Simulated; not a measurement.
# ZrC: what a guessed cell relaxes into, part 3 of 3

Aim: relax a trial structure of ZrC and see where it ends.

DFT PBE, scalar-relativistic, plane waves, PAW.

**4. Spin check on a coarse mesh**

Contents of input.yaml:

```yaml
crystal:
  lattice:
    - [3.0425355057, 0.0, 0.0]
    - [-1.5212677529, 2.6349130399, 0.0]
    - [0.0, 0.0, 4.4855672281]
  atoms:
    - { symbol: Zr, position: [0.0, 0.0, 0.0], spin: 1.0 }
    - { symbol: C, position: [0.0, 0.0, 0.5] }
basis:
  ecutwfc: 420
kpoints:
  mp_grid: { grid: [6, 6, 4] }
hamiltonian:
  xc: pbe
scf:
  occupations: { method: gaussian, width: 0.1 }
  lower_state_search: "off"
output:
  forces: true
  stress: true
  eigenvalues: true
  populations: true
magnetization:
  spin_polarized: true
```

Started as:

```console
dft run input.yaml --threads 1 --pin off --max-ram 2560MiB --backend cpu --events-out ev --progress --plain --runs-dir out
```

Output (excerpt; [...] marks lines left out):

```text
[...]
SCF converged after 18 iterations
Magnetization: -0.0000 μB (8.0000 up, 8.0000 down)
Absolute magnetization: 0.0000 μB (∫|ρ↑−ρ↓|, with the PAW one-centre terms)
Spin contamination: 0.0000 ħ² per cell (⟨S²⟩ above its minimum at these occupations)
Per-site moments (μB) at R_I (Å): [(-5.599082882194418e-7, 0.9251482407956251), (-1.430382946263133e-7, 0.9251482407956251)]
Free energy (F): -4430.827433 eV
[...]
        0.000000       0.000000       1.308458
  P = ⅓ Tr σ = 0.9098 GPa (9.098 kbar)
--- Band table (eV; the first three rows and the last of 42) ---
  k-point 0 ↑: bands = ["-38.5575", "-16.5787", "-16.0737", "-16.0737", "-0.7889", "6.7280", "8.9194", "11.3253", "11.3253", "12.2130", "12.2130", "14.2926", "14.2926"]
[...]
--- Löwdin populations: 2 sites ---
  site symbol       q [e]    m [muB]
     0     Zr     11.5721    -0.0000
     1      C      4.3846    -0.0000
  spilling = 0.002706 (of n_electrons = 16.000000)
```

Wall time 1.5 s (1 thread of Intel Xeon 6975P-C (Granite Rapids), shared host); peak memory 0.35 GiB.

Site by site:

| atom | Löwdin electrons |
| --- | --- |
| Zr1 | 11.57 |
| C2 | 4.38 |

The same cell is solved with trial moments on Zr. The largest site moment that stays is 0.00 μB and the cell's total 0.00 μB. The workflow keeps spin only above 0.25 μB on a site, so the next run goes without spin.

**5. Full relaxation**

The end of the coarse run is made exact in the group found at a tolerance of 0.06 Å and reduced to its primitive cell.

Contents of input.yaml:

```yaml
crystal:
  lattice:
    - [3.0425355057, 0.0, 0.0]
    - [-1.5212677529, 2.6349130399, 0.0]
    - [0.0, 0.0, 4.4855672281]
  atoms:
    - { symbol: Zr, position: [0.0, 0.0, 0.0] }
    - { symbol: C, position: [0.0, 0.0, 0.5] }
basis:
  ecutwfc: 420
kpoints:
  mp_grid: { grid: [24, 24, 12] }
hamiltonian:
  xc: pbe
scf:
  occupations: { method: gaussian, width: 0.1 }
output:
  forces: true
  stress: true
  eigenvalues: true
relax:
  adjacent_minimum: "off"
  f_tol: 0.01
  max_steps: 80
  cell: { stress_tol: 0.05 }
```

Started as:

```console
dft run input.yaml --threads 1 --pin off --max-ram 2560MiB --backend cpu --events-out ev --progress --plain --runs-dir out
```

Output:

```text
Warning: RAYON_NUM_THREADS=1 ignored (pool sized by the plan → 1); use --threads N
[... 9 set-up lines as earlier in the session ...]
Crystal: 2 atoms, lattice volume = 35.960 Å³
Basis set: ecut = 420 eV, 699 PW (Γ), exchange–correlation on 48×48×60 points (8 copies of the dense FFT grid, shifted against one another)
Bands: 12, of which v1, the nominal top of the filled ones, is band 8 counted from 1 (7 counted from 0)
Symmetry: 24 space group operations
Space group: P6/mmm (ITA 191), of the structure as read, at distance tolerance 3.3e-5 Å
k-points: 427 of 6912
[... 8 set-up lines as earlier in the session ...]
SCF iter   1: F=—  HF=-4430.821937 eV  |F-HF|=—  |Δ(HF+E_count)|=         —  Δρ=1.29e-2  dr2=3.69e-2  ethr=1.77e-3  ⟨swp⟩=5.0  Hψ=25846  notcnv=0
preconditioner: auto → none  [metal: Δε(μ)=0.010 eV  Ē_g=5.730 eV  σ=0.100 eV  W_gap=0.05  n_scr=2 (ndim 8)  ℏωp=17.5 eV  f_vac=0.000  D(μ)=1.32/eV (n_scr^D=8)  sad-step TF]
SCF iter   2: F=—  HF=-4430.816272 eV  |F-HF|=—  |Δ(HF+E_count)|=   5.67e-3  Δρ=7.24e-3  dr2=1.98e-2  ethr=2.30e-4  ⟨swp⟩=1.0  Hψ=8540  notcnv=0
SCF iter   3: F=—  HF=-4430.812540 eV  |F-HF|=—  |Δ(HF+E_count)|=   3.73e-3  Δρ=1.01e-3  dr2=9.17e-4  ethr=1.24e-4  ⟨swp⟩=1.7  Hψ=5556  notcnv=0  defer=1
SCF iter   4: F=—  HF=-4430.812448 eV  |F-HF|=—  |Δ(HF+E_count)|=   9.22e-5  Δρ=3.01e-4  dr2=4.15e-5  ethr=5.73e-6  ⟨swp⟩=1.5  Hψ=5471  notcnv=0  defer=1
SCF iter   5: F=—  HF=-4430.812508 eV  |F-HF|=—  |Δ(HF+E_count)|=   6.03e-5  Δρ=5.68e-5  dr2=7.91e-7  ethr=2.60e-7  ⟨swp⟩=1.6  Hψ=5707  notcnv=0  defer=1
SCF iter   6: F=-4430.812509 eV  HF=-4430.812509 eV  |F-HF|=2.16e-8  |Δ(HF+E_count)|=   7.73e-7  Δρ=1.08e-5  dr2=1.97e-8  ethr=6.25e-10  ⟨swp⟩=5.9  Hψ=24495  notcnv=0
SCF 1 converged in 6 iterations: F = -4430.812509 eV  dr2 = 1.97e-8
relax step   1: F+E_penalty+E_count = -4430.81250887 eV  Δ(F+E_penalty+E_count) = +0.000e0 eV  max|allowed force component| = 3.081e-32 eV/Å  Δτ_max = 0.0000 Å  P = +0.538 GPa  Ω = 35.960 Å³  (6 SCF iters, dr2 threshold 1.00e-7 eV, accepted)
Crystal: 2 atoms, lattice volume = 36.726 Å³
Basis set: ecut = 420 eV, 723 PW (Γ), exchange–correlation on 48×48×60 points (8 copies of the dense FFT grid, shifted against one another)
[... 2 set-up lines as earlier in the session ...]
iter 1 solved again at ethr=1.81e-4 eV; its pass at ethr=3.10e-3 eV (dr2=2.90e-2 eV) is discarded
SCF iter   1: F=—  HF=-4430.815647 eV  |F-HF|=—  |Δ(HF+E_count)|=         —  Δρ=4.86e-3  dr2=2.87e-2  ethr=1.81e-4  ⟨swp⟩=1.0  Hψ=35129  notcnv=0
preconditioner: auto → none  [metal: Δε(μ)=0.020 eV  Ē_g=5.701 eV  σ=0.100 eV  W_gap=0.11  n_scr=8 (ndim 8)  ℏωp=17.3 eV  f_vac=0.000  D(μ)=1.39/eV (n_scr^D=8)]
SCF iter   2: F=—  HF=-4430.811878 eV  |F-HF|=—  |Δ(HF+E_count)|=   3.77e-3  Δρ=1.02e-3  dr2=5.48e-4  ethr=1.79e-4  ⟨swp⟩=1.0  Hψ=5126  notcnv=0
SCF iter   3: F=—  HF=-4430.811811 eV  |F-HF|=—  |Δ(HF+E_count)|=   6.70e-5  Δρ=4.78e-4  dr2=9.43e-5  ethr=3.43e-6  ⟨swp⟩=1.1  Hψ=5162  notcnv=0
SCF iter   4: F=—  HF=-4430.811873 eV  |F-HF|=—  |Δ(HF+E_count)|=   6.17e-5  Δρ=6.38e-5  dr2=9.46e-7  ethr=5.89e-7  ⟨swp⟩=2.7  Hψ=6857  notcnv=0
iter 5 did not close the SCF: its close was put off for the readings that it lacked (scf_convergence_deferred on its scf_iter line)
SCF iter   5: F=-4430.811873 eV  HF=-4430.811873 eV  |F-HF|=4.10e-8  |Δ(HF+E_count)|=   5.55e-7  Δρ=1.57e-5  dr2=4.45e-8  ethr=5.92e-9  ⟨swp⟩=2.6  Hψ=8383  notcnv=0
SCF iter   6: F=-4430.811873 eV  HF=-4430.811873 eV  |F-HF|=1.92e-9  |Δ(HF+E_count)|=   5.34e-8  Δρ=2.27e-6  dr2=2.66e-9  ethr=2.78e-10  ⟨swp⟩=1.9  Hψ=15986  notcnv=0
the search or the solves at the SCF's close seem to have found levels that the self-consistency loop had missed (the run counts 2). By its estimate they hold under 1e-12 electrons; where the run keeps them, the occupations were computed again with them
SCF 2 converged in 6 iterations: F = -4430.811873 eV  dr2 = 2.66e-9
relax step   2: F+E_penalty+E_count = -4430.81187313 eV  Δ(F+E_penalty+E_count) = +6.357e-4 eV  max|allowed force component| = 2.460e-30 eV/Å  Δτ_max = 0.0000 Å  P = -0.696 GPa  Ω = 36.726 Å³  energy of the carried Pulay correction = -5.952e-4 eV  (6 SCF iters, dr2 threshold 2.00e-7 eV, rejected (line search))
Crystal: 2 atoms, lattice volume = 36.318 Å³
iter 1 solved again at ethr=4.14e-5 eV; its pass at ethr=3.10e-3 eV (dr2=6.62e-3 eV) is discarded
SCF iter   1: F=—  HF=-4430.813893 eV  |F-HF|=—  |Δ(HF+E_count)|=         —  Δρ=2.35e-3  dr2=6.71e-3  ethr=4.14e-5  ⟨swp⟩=1.0  Hψ=32926  notcnv=0
preconditioner: auto → none  [metal: Δε(μ)=0.003 eV  Ē_g=5.692 eV  σ=0.100 eV  W_gap=0.02  n_scr=8 (ndim 8)  ℏωp=17.4 eV  f_vac=0.000  D(μ)=1.36/eV (n_scr^D=8)]
SCF iter   2: F=—  HF=-4430.813004 eV  |F-HF|=—  |Δ(HF+E_count)|=   8.89e-4  Δρ=4.81e-4  dr2=1.17e-4  ethr=4.14e-5  ⟨swp⟩=1.0  Hψ=5125  notcnv=0
SCF iter   3: F=—  HF=-4430.812988 eV  |F-HF|=—  |Δ(HF+E_count)|=   1.55e-5  Δρ=2.31e-4  dr2=2.16e-5  ethr=7.28e-7  ⟨swp⟩=1.1  Hψ=5183  notcnv=0
SCF iter   4: F=—  HF=-4430.813045 eV  |F-HF|=—  |Δ(HF+E_count)|=   5.65e-5  Δρ=3.26e-5  dr2=2.63e-7  ethr=1.35e-7  ⟨swp⟩=2.6  Hψ=6843  notcnv=0
SCF iter   5: F=—  HF=-4430.813044 eV  |F-HF|=—  |Δ(HF+E_count)|=   5.52e-7  Δρ=8.32e-6  dr2=1.25e-8  ethr=1.64e-9  ⟨swp⟩=2.6  Hψ=8391  notcnv=0
SCF iter   6: F=—  HF=-4430.813044 eV  |F-HF|=—  |Δ(HF+E_count)|=   1.40e-8  Δρ=1.05e-6  dr2=5.21e-10  ethr=7.80e-11  ⟨swp⟩=2.1  Hψ=7315  notcnv=0
SCF iter   7: F=-4430.813044 eV  HF=-4430.813044 eV  |F-HF|=0.00e0  |Δ(HF+E_count)|=    0.00e0  Δρ=1.84e-7  dr2=5.32e-12  ethr=1.00e-12  ⟨swp⟩=3.9  Hψ=23421  notcnv=0
the search or the solves at the SCF's close seem to have found levels that the self-consistency loop had missed (the run counts 1). By its estimate they hold under 1e-12 electrons; where the run keeps them, the occupations were computed again with them
SCF 3 converged in 7 iterations: F = -4430.813044 eV  dr2 = 5.32e-12
relax step   3: F+E_penalty+E_count = -4430.81304445 eV  Δ(F+E_penalty+E_count) = -5.356e-4 eV  max|allowed force component| = 3.229e-29 eV/Å  Δτ_max = 0.0000 Å  P = -0.007 GPa  Ω = 36.318 Å³  energy of the carried Pulay correction = -2.780e-4 eV  (7 SCF iters, accepted)
Crystal: 2 atoms, lattice volume = 36.327 Å³
iter 1 solved again at ethr=1.19e-7 eV; its pass at ethr=3.10e-3 eV (dr2=1.90e-5 eV) is discarded
SCF iter   1: F=—  HF=-4430.812988 eV  |F-HF|=—  |Δ(HF+E_count)|=         —  Δρ=1.32e-4  dr2=1.92e-5  ethr=1.19e-7  ⟨swp⟩=1.0  Hψ=31951  notcnv=0
preconditioner: auto → none  [metal: Δε(μ)=0.007 eV  Ē_g=5.705 eV  σ=0.100 eV  W_gap=0.04  n_scr=8 (ndim 8)  ℏωp=17.4 eV  f_vac=0.000  D(μ)=1.34/eV (n_scr^D=8)]
SCF iter   2: F=—  HF=-4430.813040 eV  |F-HF|=—  |Δ(HF+E_count)|=   5.27e-5  Δρ=2.86e-5  dr2=4.18e-7  ethr=1.19e-7  ⟨swp⟩=1.0  Hψ=5125  notcnv=0
SCF iter   3: F=—  HF=-4430.813041 eV  |F-HF|=—  |Δ(HF+E_count)|=   1.49e-7  Δρ=1.32e-5  dr2=7.26e-8  ethr=2.61e-9  ⟨swp⟩=1.1  Hψ=5158  notcnv=0
iter 4 did not close the SCF: its close was put off for the readings that it lacked (scf_convergence_deferred on its scf_iter line)
SCF iter   4: F=-4430.813041 eV  HF=-4430.813041 eV  |F-HF|=4.57e-10  |Δ(HF+E_count)|=   3.91e-9  Δρ=1.90e-6  dr2=1.13e-9  ethr=4.54e-10  ⟨swp⟩=2.6  Hψ=6881  notcnv=0
iter 5 did not close the SCF: its close was put off for the readings that it lacked (scf_convergence_deferred on its scf_iter line)
SCF iter   5: F=-4430.813041 eV  HF=-4430.813041 eV  |F-HF|=5.46e-12  |Δ(HF+E_count)|=  1.75e-10  Δρ=3.69e-7  dr2=3.18e-11  ethr=7.05e-12  ⟨swp⟩=2.1  Hψ=6757  notcnv=0
SCF iter   6: F=-4430.813041 eV  HF=-4430.813041 eV  |F-HF|=2.73e-12  |Δ(HF+E_count)|=  1.73e-11  Δρ=9.36e-8  dr2=4.50e-12  ethr=1.00e-12  ⟨swp⟩=1.8  Hψ=12825  notcnv=0
SCF 4 converged in 6 iterations: F = -4430.813041 eV  dr2 = 4.50e-12
relax step   4: F+E_penalty+E_count = -4430.81304051 eV  Δ(F+E_penalty+E_count) = +3.941e-6 eV  max|allowed force component| = 4.596e-30 eV/Å  Δτ_max = 0.0000 Å  P = -0.004 GPa  Ω = 36.327 Å³  energy of the carried Pulay correction = -2.839e-4 eV  (6 SCF iters, dr2 threshold 9.61e-9 eV, accepted)
[... 1 set-up line as earlier in the session ...]
iter 1 solved again at ethr=3.26e-8 eV; its pass at ethr=3.10e-3 eV (dr2=5.22e-6 eV) is discarded
SCF iter   1: F=—  HF=-4430.813280 eV  |F-HF|=—  |Δ(HF+E_count)|=         —  Δρ=2.75e-5  dr2=6.67e-8  ethr=3.26e-8  ⟨swp⟩=3.1  Hψ=42378  notcnv=0
preconditioner: auto → none  [metal: Δε(μ)=0.004 eV  Ē_g=5.704 eV  σ=0.100 eV  W_gap=0.03  n_scr=8 (ndim 8)  ℏωp=17.4 eV  f_vac=0.000  D(μ)=1.34/eV (n_scr^D=8)]
SCF iter   2: F=—  HF=-4430.813336 eV  |F-HF|=—  |Δ(HF+E_count)|=   5.57e-5  Δρ=1.35e-5  dr2=9.55e-9  ethr=4.17e-10  ⟨swp⟩=2.0  Hψ=8526  notcnv=0
SCF iter   3: F=—  HF=-4430.813336 eV  |F-HF|=—  |Δ(HF+E_count)|=   1.03e-7  Δρ=2.38e-6  dr2=3.43e-10  ethr=5.97e-11  ⟨swp⟩=2.1  Hψ=7136  notcnv=0
SCF iter   4: F=—  HF=-4430.813336 eV  |F-HF|=—  |Δ(HF+E_count)|=   3.11e-9  Δρ=6.21e-7  dr2=7.53e-11  ethr=2.14e-12  ⟨swp⟩=2.0  Hψ=6914  notcnv=0
iter 5 did not close the SCF: its close was put off for the readings that it lacked (scf_convergence_deferred on its scf_iter line)
SCF iter   5: F=-4430.813336 eV  HF=-4430.813336 eV  |F-HF|=6.37e-12  |Δ(HF+E_count)|=  1.33e-10  Δρ=1.47e-7  dr2=1.91e-12  ethr=1.00e-12  ⟨swp⟩=1.2  Hψ=5446  notcnv=0
SCF iter   6: F=-4430.813336 eV  HF=-4430.813336 eV  |F-HF|=0.00e0  |Δ(HF+E_count)|=  8.19e-12  Δρ=4.48e-8  dr2=1.35e-13  ethr=1.00e-12  ⟨swp⟩=3.7  Hψ=19162  notcnv=0
SCF 5 converged in 6 iterations: F = -4430.813336 eV  dr2 = 1.35e-13
relax step   5: F+E_penalty+E_count = -4430.81333625 eV  Δ(F+E_penalty+E_count) = -2.957e-4 eV  max|allowed force component| = 4.563e-30 eV/Å  Δτ_max = 0.0000 Å  P = +0.005 GPa  Ω = 36.327 Å³  stress off target by 1.12e-2 GPa  SCF on the basis re-selected at this cell (its energy is not comparable with the rows above)  (6 SCF iters)
basis re-selected at this cell: Δ(F+E_penalty+E_count) = -2.957e-4 eV, ΔP = +0.009 GPa vs the last step (what re-selecting the basis moved, of the pressure what is left beyond the Pulay correction that the steps carried, after the strain that the cell walked since its last selection, with what the two solves' SCF thresholds leave and, on support functions, any second-order correction that the steps lacked; it is no measure of the basis error at this ecutwfc). This SCF's stress stands 1.12e-2 GPa from its target on what of the cell is left free (relax.cell.stress_tol is 5.00e-2 GPa) and its largest allowed force component is 4.56e-30 eV/Å (relax.f_tol is 1.00e-2 eV/Å): within both
SCF converged after 6 iterations
Free energy (F): -4430.813336 eV
Harris-Foulkes:  -4430.813336 eV  (|F-HF|=0.00e0)
Internal energy: -4430.806629 eV  (E = F + TS)
E sigma→0 (E₀):  -4430.809982 eV
Entropy (-TS):   -0.006708 eV (-3.354 meV/atom)
Fermi energy:    9.681553 eV
--- Per-component energies (eV) ---
  E_band       = -128.281788
  E_kinetic    = 411.549896
  E_local      = -856.394839  (includes V_loc(G=0)·N_el)
  E_nonlocal   = 108.785842
  E_hartree    = 269.620591
  E_xc         = -206.544731
  E_vxc        = -246.169348  (∫ρ·V_xc dr)
  E_paw        = -3051.859084  (= ΣΔE_a)
  E_vpaw       = -85.294548  (= ΣTr[D̂ρ^β])
  E_aug_tail   = 0.000026  (compensation charges beyond the density's cutoff)
  E_ewald      = -1105.964330
  E_smearing   = -0.006708  (= −TS)
  E_closure    = 0.000000  (closes the sum)
  Σ components = -4430.813336   (vs F -4430.813336, Δ=0.00e0)
--- Forces (eV/Å), atoms counted from 1 ---
  atom   1  Zr    -0.00000000    -0.00000000     0.00000000
  atom   2  C      0.00000000     0.00000000     0.00000000
  max |Σ_I F_I| component: 2.77e-30 eV/Å
--- Stress (GPa, compression-positive) ---
        0.011244      -0.000000       0.000000
        0.000000       0.011244      -0.000000
        0.000000      -0.000000      -0.006830
  P = ⅓ Tr σ = 0.0052 GPa (0.052 kbar)
--- Band table (eV; the first three rows and the last of 427) ---
  k-point 0: bands = ["-38.7881", "-16.7991", "-16.3297", "-16.3297", "-0.8219", "6.5407", "8.8467", "11.1070", "11.1070", "12.1168", "12.1168", "14.0321"]
  k-point 1: bands = ["-38.7880", "-16.8018", "-16.3296", "-16.3296", "-0.7618", "6.5294", "8.6264", "11.1091", "11.1091", "11.9946", "11.9946", "14.2042"]
  k-point 2: bands = ["-38.7880", "-16.8091", "-16.3293", "-16.3293", "-0.5895", "6.4816", "8.0845", "11.1148", "11.1148", "11.7297", "11.7297", "14.6092"]
  k-point 426: bands = ["-38.6029", "-17.1083", "-17.1083", "-16.6259", "2.3919", "7.1830", "7.1983", "7.1983", "10.2012", "10.2012", "13.9259", "13.9259"]
--- Relaxed structure (4 steps of the walk, 3 accepted, 1 SCFs on fresh bases) ---
  F+E_penalty+E_count = -4430.81333625 eV   max|allowed force component| = 4.563e-30 eV/Å   (the final SCF, on the basis selected at the relaxed cell)
  cell:  # Å, volume = 36.3270 Å³
    - [3.0584076928533195, 2.9018189526974462e-11, 0.0]
    - [-1.52920384645179, 2.6486587571262206, 0.0]
    - [0.0, 0.0, 4.484434983888212]
  atoms:
    - { symbol: Zr, position: [-7.727070718504358e-39, 8.465628161019618e-50, 0.0] }
    - { symbol: C, position: [7.727070718504358e-39, -8.465628161019618e-50, 0.5000000000000001] }
```

Run time: 28 s. Hardware: 1 thread of Intel Xeon 6975P-C (Granite Rapids), shared host; peak memory 0.55 GiB.

Step by step:

```csv
step,energy from step 1 (eV/cell),largest force component (eV/Å),pressure (GPa),volume (Å³)
1,0.0000,0.0000,0.54,35.96
2,0.0006,0.0000,-0.70,36.73
3,-0.0005,0.0000,-0.01,36.32
4,-0.0005,0.0000,0.00,36.33
5,-0.0008,0.0000,0.01,36.33
```

Step 1 is the start. Step 5 repeats the geometry before it on a plane-wave basis chosen anew for that cell, so its energy need not be comparable with the rows above. Step 2 was tried and not accepted.

|  | before | after | change |
| --- | --- | --- | --- |
| a (Å) | 3.043 | 3.058 | +0.5 % |
| b (Å) | 3.043 | 3.058 | +0.5 % |
| c (Å) | 4.486 | 4.484 | 0.0 % |
| volume (Å³/atom) | 17.98 | 18.16 | +1.0 % |
| shortest distance (Å) | 2.243 | 2.242 | 0.0 % |
| space group (0.01 Å) | P6/mmm | P6/mmm | same |

Forces and stress were held to the start's 24 operations: a distortion of lower symmetry was not tested.

**6. Summary of results**

The summary covers parts 1 to 3. Changes of volume or cell count from the first structure of part 1.

```
                              quantity                                                                       value
symmetry at the end (tolerance 0.05 Å)                                                space group P6/mmm (No. 191)
                     conventional cell  a = 3.058 Å, b = 3.058 Å, c = 4.484 Å, α = 90.00°, β = 90.00°, γ = 120.00°
                                volume                                                               18.16 Å³/atom
              energy over the elements                                                               +1.98 eV/atom
                       gap on the mesh                                                                none (metal)
```

The symmetry goes from space group Cmm2 (No. 35) to space group P6/mmm (No. 191), and the volume per atom grows by 6.9 % from the first guess. With a positive formation energy it can't be a ground state. No finished test with a distortion of lower symmetry is shown, so the end may be a saddle point. Other magnetic orders were not searched.
